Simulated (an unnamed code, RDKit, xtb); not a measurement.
# Isomers of C8H20O4W, a sample narrowed down, part 3 of 4

A sample of isomers of C8H20O4W is drawn. Aim: find which of them has the lowest free energy at 298.15 K, then its properties. The sample is small against all isomers, and the most stable one of this formula need not be in it. One structure proposed beforehand is put among the starts (marked given), to see whether the search confirms or beats it.

xtb, the unnamed code and PySCF; isolated molecules.

## Step 6: Ranking at PBE-D3(BJ)/def2-SVP

```tsv
label	spin	r2SCAN-D4/def2-SVP (kcal/mol)	PBE-D3(BJ)/def2-SVP, relaxed (kcal/mol)	time	note
c051a	triplet	0.0	0.0	8.8 min	
c051d	triplet	55.3	16.2	8.2 min	rearranged to [CH3][CH][O][WH]([O][CH2][CH3])([O][CH2][CH3])[O][CH2][CH3] ‡
c145	triplet	91.1	63.4	4.9 min	rearranged to [CH3][CH2][O][C]([O][CH2][CH3])[O][WH2]([CH3])[O][CH2][CH3] ‡
```

‡ marks the bonded skeleton alone, with all bonds drawn single: no Lewis structure was assigned that passes a check against the bond lengths.

c051a: Some bond lengths: C1–C2 1.525 Å, C3–C4 1.526 Å, C5–C6 1.523 Å, C7–C8 1.522 Å, C1–O9 1.420 Å, C3–O10 1.421 Å, C5–O11 1.416 Å, C7–O12 1.424 Å, O9–W13 1.944 Å, O10–W13 1.942 Å, O11–W13 1.886 Å, O12–W13 1.923 Å, C1–H14 1.113 Å, C1–H15 1.114 Å, C2–H16 1.109 Å, C2–H17 1.110 Å. Some angles: C2–C1–O9 112.6°, C4–C3–O10 114.3°, C6–C5–O11 112.9°, C8–C7–O12 110.9°, C1–O9–W13 127.0°, C3–O10–W13 129.0°, C5–O11–W13 143.5°, C7–O12–W13 132.8°, O9–W13–O10 86.7°, O9–W13–O11 132.8°.

c051d: Some bond lengths: C1–C2 1.525 Å, C3–C4 1.523 Å, C5–C6 1.490 Å, C7–C8 1.522 Å, C2–O9 1.413 Å, C3–O10 1.424 Å, C5–O11 1.286 Å, C7–O12 1.426 Å, O9–W13 1.942 Å, O10–W13 1.911 Å, O11–W13 2.061 Å, O12–W13 1.916 Å, C1–H14 1.109 Å, C1–H15 1.109 Å, C1–H16 1.109 Å, C2–H17 1.115 Å. Some angles: C1–C2–O9 111.3°, C4–C3–O10 111.7°, C6–C5–O11 122.8°, C8–C7–O12 111.3°, C2–O9–W13 133.6°, C3–O10–W13 128.6°, C5–O11–W13 137.5°, C7–O12–W13 132.4°, O9–W13–O10 92.7°, O9–W13–O11 177.3°.

c145: Some bond lengths: C1–C2 1.517 Å, C3–C4 1.522 Å, C7–C8 1.514 Å, C1–O9 1.459 Å, C5–O9 1.336 Å, C3–O10 1.430 Å, C5–O11 1.228 Å, C5–O12 1.332 Å, C7–O12 1.450 Å, C6–W13 2.101 Å, O10–W13 1.922 Å, O11–W13 2.315 Å, C1–H14 1.107 Å, C1–H15 1.109 Å, C2–H16 1.108 Å, C2–H17 1.108 Å. Some angles: C2–C1–O9 111.1°, C4–C3–O10 111.8°, C8–C7–O12 107.5°, C1–O9–C5 117.5°, O9–C5–O11 126.0°, O9–C5–O12 113.5°, O11–C5–O12 120.5°, C3–O10–W13 128.4°, C5–O11–W13 165.4°, C5–O12–C7 120.0°.

## Step 7: Are they minima? Harmonic frequencies

The lowest few in one piece go on as finalists. In this search the thermal terms come from GFN2-xTB at its own nearest minimum. The first, c051a:

Contents of start.xyz:

```xyz
33
c051a
C     -0.785286     2.144266     1.148515
C      0.172037     2.136189     2.335540
C      1.369847     1.524167    -2.443716
C      2.078857     0.306434    -3.028687
C      2.162631    -2.076757     1.223655
C      1.460025    -1.801263     2.545992
C     -2.785194    -1.333144    -0.276800
C     -3.703354    -0.783193    -1.359354
O     -1.068652     0.838215     0.668022
O      0.829465     1.317751    -1.146144
O      1.506952    -1.482864     0.117930
O     -1.437400    -1.387731    -0.733064
W      0.111810    -0.309684    -0.366267
H     -1.759471     2.591914     1.449233
H     -0.361510     2.762692     0.325064
H      0.324479     3.163257     2.726166
H      1.163997     1.738441     2.034647
H     -0.221568     1.504444     3.158130
H      2.083727     2.375862    -2.368030
H      0.553131     1.854479    -3.128052
H      2.503826     0.544595    -4.025506
H      1.377517    -0.545819    -3.162372
H      2.906201    -0.029483    -2.370783
H      3.209495    -1.697564     1.251772
H      2.216873    -3.172265     1.033450
H      2.001838    -2.293263     3.379079
H      0.420700    -2.188809     2.530851
H      1.416522    -0.713236     2.755582
H     -2.845229    -0.701133     0.637345
H     -3.084883    -2.370093    -0.002306
H     -4.759174    -0.787541    -1.018429
H     -3.633270    -1.390291    -2.284621
H     -3.424957     0.261439    -1.606843
```

Launch:

```console
xtb start.xyz --gfn 2 --ohess tight --uhf 2
```

What it wrote, shortened:

```text
[...]
         ::                     SUMMARY                     ::
         :::::::::::::::::::::::::::::::::::::::::::::::::::::
         :: total energy             -46.100634042112 Eh    ::
         :: gradient norm              0.000352826226 Eh/a0 ::
         :: HOMO-LUMO gap              1.348250953076 eV    ::
         ::.................................................::
         :: SCC energy               -46.527316928947 Eh    ::
         :: -> isotropic ES            0.103600333773 Eh    ::
         :: -> anisotropic ES          0.002753884744 Eh    ::
         :: -> anisotropic XC          0.009564014431 Eh    ::
         :: -> dispersion             -0.027687044805 Eh    ::
         :: repulsion energy           0.426682886836 Eh    ::
         :: add. restraining           0.000000000000 Eh    ::
         :: total charge               0.000000000000 e     ::
         :::::::::::::::::::::::::::::::::::::::::::::::::::::
[...]
          | TOTAL ENERGY              -46.100634042351 Eh   |
          | TOTAL ENTHALPY            -45.810642123080 Eh   |
          | TOTAL FREE ENERGY         -45.881518228300 Eh   |
          | GRADIENT NORM               0.000352729892 Eh/α |
[...]
```

Hardware: 8 threads of Intel Xeon Platinum 8488C (Sapphire Rapids), shared host.

## Step 8: Thermal terms of the finalists

As xtb prints them, at 298.15 K, with its own treatment of low modes:

```tsv
label	SMILES	spin	lowest mode (cm⁻¹)	zero-point (kcal/mol)	G − E (kcal/mol)
c051a	CC[O][W]([O]CC)([O]CC)[O]CC	triplet	20	168.4	137.5
c051d	[CH3][CH][O][WH]([O][CH2][CH3])([O][CH2][CH3])[O][CH2][CH3] ‡	triplet	34	165.2	134.6
c145	[CH3][CH2][O][C]([O][CH2][CH3])[O][WH2]([CH3])[O][CH2][CH3] ‡	triplet	16	164.8	133.8
```

‡ marks the bonded skeleton alone, with all bonds drawn single: no Lewis structure was assigned that passes a check against the bond lengths.

## Step 9: The final energy

Single points at PBE0-D4/def2-TZVP on the refined geometries decide the order.

c051a, PBE0-D4/def2-TZVP:

Contents of input.yaml:

```yaml
crystal:
  periodic: [false, false, false]
  atoms:
    - symbol: C
      position_ang: [-0.785286, 2.144266, 1.148515]
    - symbol: C
      position_ang: [0.172037, 2.136189, 2.335540]
    - symbol: C
      position_ang: [1.369847, 1.524167, -2.443716]
    - symbol: C
      position_ang: [2.078857, 0.306434, -3.028687]
    - symbol: C
      position_ang: [2.162631, -2.076757, 1.223655]
    - symbol: C
      position_ang: [1.460025, -1.801263, 2.545992]
    - symbol: C
      position_ang: [-2.785194, -1.333144, -0.276800]
    - symbol: C
      position_ang: [-3.703354, -0.783193, -1.359354]
    - symbol: O
      position_ang: [-1.068652, 0.838215, 0.668022]
    - symbol: O
      position_ang: [0.829465, 1.317751, -1.146144]
    - symbol: O
      position_ang: [1.506952, -1.482864, 0.117930]
    - symbol: O
      position_ang: [-1.437400, -1.387731, -0.733064]
    - symbol: W
      position_ang: [0.111810, -0.309684, -0.366267]
    - symbol: H
      position_ang: [-1.759471, 2.591914, 1.449233]
    - symbol: H
      position_ang: [-0.361510, 2.762692, 0.325064]
    - symbol: H
      position_ang: [0.324479, 3.163257, 2.726166]
    - symbol: H
      position_ang: [1.163997, 1.738441, 2.034647]
    - symbol: H
      position_ang: [-0.221568, 1.504444, 3.158130]
    - symbol: H
      position_ang: [2.083727, 2.375862, -2.368030]
    - symbol: H
      position_ang: [0.553131, 1.854479, -3.128052]
    - symbol: H
      position_ang: [2.503826, 0.544595, -4.025506]
    - symbol: H
      position_ang: [1.377517, -0.545819, -3.162372]
    - symbol: H
      position_ang: [2.906201, -0.029483, -2.370783]
    - symbol: H
      position_ang: [3.209495, -1.697564, 1.251772]
    - symbol: H
      position_ang: [2.216873, -3.172265, 1.033450]
    - symbol: H
      position_ang: [2.001838, -2.293263, 3.379079]
    - symbol: H
      position_ang: [0.420700, -2.188809, 2.530851]
    - symbol: H
      position_ang: [1.416522, -0.713236, 2.755582]
    - symbol: H
      position_ang: [-2.845229, -0.701133, 0.637345]
    - symbol: H
      position_ang: [-3.084883, -2.370093, -0.002306]
    - symbol: H
      position_ang: [-4.759174, -0.787541, -1.018429]
    - symbol: H
      position_ang: [-3.633270, -1.390291, -2.284621]
    - symbol: H
      position_ang: [-3.424957, 0.261439, -1.606843]
basis:
  gaussian:
    orbitals: def2-TZVP
magnetization:
  spin_polarized: true
  initial_magnetization: 2
hamiltonian:
  xc: pbe0
  dispersion: d4
```

Launch:

```console
dft run input.yaml --threads 8 --pin off --max-ram 13920MiB --events-out events.jsonl --progress --plain --runs-dir runs
```

What it wrote, shortened:

```text
Warning: RAYON_NUM_THREADS=8 ignored (pool sized by the plan → 8); use --threads N
Functional definition: PBE0
  name "PBE0"
[...]
3324 factors; their error is unknown
[...]
mean field -18625.94899533 eV, -684.4910004566 hartree, gradient 6.4e-6 eV, S^2 2.008325; 2 other end points of the search recorded, 0 dependent functions left out
reference -18625.94905481 eV, -684.4910026426 hartree; 58, 56 occupied and 474, 476 virtual orbitals, 3324 factors
Total energy: -18626.69934357 eV, -684.5185752460 hartree
```

Wall time 44 s (8 threads of Intel Xeon Platinum 8488C (Sapphire Rapids), shared host); peak memory 4.9 GiB.

## Step 10: c051d at PBE0-D4/def2-TZVP

Contents of input.yaml:

```yaml
crystal:
  periodic: [false, false, false]
  atoms:
    - {symbol: C, position_ang: [-2.541188, -3.510318, -0.772880]}
    - {symbol: C, position_ang: [-1.019595, -3.422820, -0.820975]}
    - {symbol: C, position_ang: [-2.345742, 0.352753, -1.580841]}
    - {symbol: C, position_ang: [-3.106052, 0.498479, -0.269204]}
    - {symbol: C, position_ang: [1.989033, 1.989159, -0.346214]}
    - {symbol: C, position_ang: [2.109840, 2.318501, -1.794665]}
    - {symbol: C, position_ang: [1.096136, -1.041045, 2.228249]}
    - {symbol: C, position_ang: [0.002429, -0.304081, 2.988556]}
    - {symbol: O, position_ang: [-0.592634, -2.207728, -1.403108]}
    - {symbol: O, position_ang: [-0.947390, 0.558076, -1.404243]}
    - {symbol: O, position_ang: [1.391753, 0.933756, 0.081072]}
    - {symbol: O, position_ang: [0.621758, -1.518077, 0.970406]}
    - {symbol: W, position_ang: [0.359411, -0.658455, -0.722072]}
    - {symbol: H, position_ang: [-2.974423, -3.408237, -1.788692]}
    - {symbol: H, position_ang: [-2.865139, -4.485322, -0.354211]}
    - {symbol: H, position_ang: [-2.963570, -2.706032, -0.136058]}
    - {symbol: H, position_ang: [-0.594633, -3.522995, 0.205203]}
    - {symbol: H, position_ang: [-0.615559, -4.263304, -1.432289]}
    - {symbol: H, position_ang: [-2.519436, -0.653557, -2.025458]}
    - {symbol: H, position_ang: [-2.691709, 1.115486, -2.313031]}
    - {symbol: H, position_ang: [-2.937727, 1.498924, 0.177857]}
    - {symbol: H, position_ang: [-4.195231, 0.365272, -0.430414]}
    - {symbol: H, position_ang: [-2.775422, -0.265673, 0.465873]}
    - {symbol: H, position_ang: [2.479149, 2.625646, 0.420760]}
    - {symbol: H, position_ang: [1.709880, -0.806078, -1.782074]}
    - {symbol: H, position_ang: [1.140489, 2.160173, -2.314468]}
    - {symbol: H, position_ang: [2.844798, 1.643053, -2.294495]}
    - {symbol: H, position_ang: [2.448463, 3.361769, -1.945121]}
    - {symbol: H, position_ang: [1.974240, -0.375877, 2.076831]}
    - {symbol: H, position_ang: [1.435469, -1.933606, 2.798988]}
    - {symbol: H, position_ang: [0.364381, 0.015303, 3.987264]}
    - {symbol: H, position_ang: [-0.885729, -0.952718, 3.131923]}
    - {symbol: H, position_ang: [-0.309948, 0.602261, 2.430552]}
basis:
  gaussian: {orbitals: def2-TZVP}
hamiltonian: {xc: pbe0, dispersion: d4}
magnetization: {spin_polarized: true, initial_magnetization: 2}
```

Launch:

```console
dft run input.yaml --threads 8 --pin off --max-ram 13920MiB --events-out events.jsonl --progress --plain --runs-dir runs
```

What it wrote, shortened:

```text
Warning: RAYON_NUM_THREADS=8 ignored (pool sized by the plan → 8); use --threads N
[... 2 set-up lines as earlier in the session ...]
[...]
3324 factors; their error is unknown
[...]
mean field -18624.94924647 eV, -684.4542603639 hartree, gradient 2.5e-5 eV, S^2 2.020594; 2 other end points of the search recorded, 0 dependent functions left out
reference -18624.94930368 eV, -684.4542624663 hartree; 58, 56 occupied and 474, 476 virtual orbitals, 3324 factors
Total energy: -18625.74078309 eV, -684.4833487982 hartree
```

It took 65 s on 8 threads of Intel Xeon Platinum 8488C (Sapphire Rapids), shared host; peak memory 5 GiB.

## Step 11: Free energies and the winner

Energies in kcal/mol from c051a; G adds the thermal terms to the PBE0-D4/def2-TZVP energy.

```tsv
label	SMILES	spin	PBE-D3(BJ)/def2-SVP	PBE0-D4/def2-TZVP	G	share at equilibrium
c051a	CC[O][W]([O]CC)([O]CC)[O]CC	triplet	0.0	0.0	0.0	100.0 %
c051d	[CH3][CH][O][WH]([O][CH2][CH3])([O][CH2][CH3])[O][CH2][CH3] ‡	triplet	16.2	22.1	19.2	< 0.1 %
c145	[CH3][CH2][O][C]([O][CH2][CH3])[O][WH2]([CH3])[O][CH2][CH3] ‡	triplet	63.4	61.5	57.9	< 0.1 %
```

‡ marks the bonded skeleton alone, with all bonds drawn single: no Lewis structure was assigned that passes a check against the bond lengths.

Lowest found: c051a, `CC[O][W]([O]CC)([O]CC)[O]CC`, a triplet. Some bond lengths: C1–C2 1.525 Å, C3–C4 1.526 Å, C5–C6 1.523 Å, C7–C8 1.522 Å, C1–O9 1.420 Å, C3–O10 1.421 Å, C5–O11 1.416 Å, C7–O12 1.424 Å, O9–W13 1.944 Å, O10–W13 1.942 Å, O11–W13 1.886 Å, O12–W13 1.923 Å, C1–H14 1.113 Å, C1–H15 1.114 Å, C2–H16 1.109 Å, C2–H17 1.110 Å. Some angles: C2–C1–O9 112.6°, C4–C3–O10 114.3°, C6–C5–O11 112.9°, C8–C7–O12 110.9°, C1–O9–W13 127.0°, C3–O10–W13 129.0°, C5–O11–W13 143.5°, C7–O12–W13 132.8°, O9–W13–O10 86.7°, O9–W13–O11 132.8°.

```xyz
33

C    -0.7853    2.1443    1.1485
C     0.1720    2.1362    2.3355
C     1.3698    1.5242   -2.4437
C     2.0789    0.3064   -3.0287
C     2.1626   -2.0768    1.2237
C     1.4600   -1.8013    2.5460
C    -2.7852   -1.3331   -0.2768
C    -3.7034   -0.7832   -1.3594
O    -1.0687    0.8382    0.6680
O     0.8295    1.3178   -1.1461
O     1.5070   -1.4829    0.1179
O    -1.4374   -1.3877   -0.7331
W     0.1118   -0.3097   -0.3663
H    -1.7595    2.5919    1.4492
H    -0.3615    2.7627    0.3251
H     0.3245    3.1633    2.7262
H     1.1640    1.7384    2.0346
H    -0.2216    1.5044    3.1581
H     2.0837    2.3759   -2.3680
H     0.5531    1.8545   -3.1281
H     2.5038    0.5446   -4.0255
H     1.3775   -0.5458   -3.1624
H     2.9062   -0.0295   -2.3708
H     3.2095   -1.6976    1.2518
H     2.2169   -3.1723    1.0334
H     2.0018   -2.2933    3.3791
H     0.4207   -2.1888    2.5309
H     1.4165   -0.7132    2.7556
H    -2.8452   -0.7011    0.6373
H    -3.0849   -2.3701   -0.0023
H    -4.7592   -0.7875   -1.0184
H    -3.6333   -1.3903   -2.2846
H    -3.4250    0.2614   -1.6068
```

(Part 3 of 4 ends here.)
